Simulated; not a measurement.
Debugging a short molecular-dynamics run of ClFGeH4Si, SMILES F[SiH](Cl)[GeH3] (the Python package of the program (0.2.0)).

Input file `clfgeh4si.xyz`:
```text
8

F     1.73220   -1.39440    0.88470
Si    1.09590    0.08690    0.21590
Cl    2.00170    0.45130   -1.63540
Ge   -1.11060   -0.07070   -0.10780
H     1.38480    1.19320    1.12030
H    -1.87800   -0.33270    1.25490
H    -1.45330   -1.24960   -1.07260
H    -3.95771    2.96296   -1.66965
```

`clfgeh4si_md.py`
```python
"""A short Born-Oppenheimer trajectory of ClFGeH4Si."""

import warnings

import dft
import numpy as np

BASIS = "def2-SVP"
XC = "b3lyp"
N_STEPS = 20
TEMPERATURE_K = 200


def main() -> None:
    warnings.simplefilter("ignore", dft.DeckWarning)

    mol = dft.Crystal.molecule_from_extxyz("clfgeh4si.xyz")

    calculation = (
        mol.calculation()
        .basis(gaussian=BASIS)
        .functional(XC)
        .md("nve", timestep=0.5, steps=N_STEPS, temperature=TEMPERATURE_K, initial_velocities="maxwell_boltzmann", seed=66)
    )
    frames = []
    calculation.session().plan().execute(on_event=lambda e: frames.append(e["data"]) if e["event"] == "md_step" else None)
    print("t (fs)   E_pot (eV)      E_kin (eV)   T (K)   d(0-1) (A)")
    for f in frames[::2]:
        xyz = np.array(f["positions_ang"])
        print(f"{f['time_fs']:6.2f} {f['lagrangian_ev']:14.5f} {f['e_kin_ev']:10.5f} {f['temperature_k']:8.1f} {np.linalg.norm(xyz[0] - xyz[1]):9.4f}")
    kept = np.array([f["conserved_ev"] for f in frames])
    print(f"conserved energy moves by at most {1000 * np.ptp(kept):.3f} meV")


if __name__ == "__main__":
    main()
```

```console
$ python clfgeh4si_md.py
t (fs)   E_pot (eV)      E_kin (eV)   T (K)   d(0-1) (A)
  0.00   -79684.29854    0.15511    200.0    1.7454
  1.00   -79684.29179    0.14838    191.3    1.7421
  2.00   -79684.29061    0.14723    189.8    1.7365
  3.00   -79684.29698    0.15365    198.1    1.7285
  4.00   -79684.31399    0.17071    220.1    1.7185
  5.00   -79684.34488    0.20160    259.9    1.7066
  6.00   -79684.38989    0.24652    317.9    1.6930
  7.00   -79684.44300    0.29944    386.1    1.6781
  8.00   -79684.49270    0.34895    449.9    1.6621
  9.00   -79684.52825    0.38444    495.7    1.6454
 10.00   -79684.54700    0.40331    520.0    1.6285
conserved energy moves by at most 0.537 meV
```

The script ran to its end, but the result can't be trusted. Why?

The fault: one atom is pulled far from the rest. Mended:

```diff
--- clfgeh4si.xyz
+++ clfgeh4si.xyz
@@ -10 +10 @@
-H    -3.95771    2.96296   -1.66965
+H    -1.68040    1.25890   -0.71570
```

With that change:

```console
$ python clfgeh4si_md.py
t (fs)   E_pot (eV)      E_kin (eV)   T (K)   d(0-1) (A)
  0.00   -79689.44039    0.15511    200.0    1.7454
  1.00   -79689.42940    0.14428    186.0    1.7421
  2.00   -79689.42251    0.13752    177.3    1.7364
  3.00   -79689.42770    0.14278    184.1    1.7283
  4.00   -79689.44997    0.16507    212.8    1.7180
  5.00   -79689.49055    0.20558    265.1    1.7058
  6.00   -79689.54437    0.25918    334.2    1.6918
  7.00   -79689.59812    0.31262    403.1    1.6765
  8.00   -79689.63442    0.34874    449.7    1.6601
  9.00   -79689.64320    0.35762    461.1    1.6430
 10.00   -79689.63139    0.34614    446.3    1.6257
conserved energy moves by at most 0.785 meV
```

What to keep in mind:
- Total energies depend on the basis set; only differences at equal settings carry meaning.
- The trajectory is only some femtoseconds long, so its temperature is not equilibrated; where the script doesn't relax first, it starts from a rough generated geometry.
- b3lyp holds the VWN-RPA fit, as in Gaussian; the form of ORCA and Turbomole is b3lyp5.
- The temperature counts the internal degrees of freedom alone.
- Timing: 110 s on 1 thread of Arm Neoverse V2 (shared host), peak memory 0.3 GiB.

(Lines on the test bed's own set-up are left out of the output.)
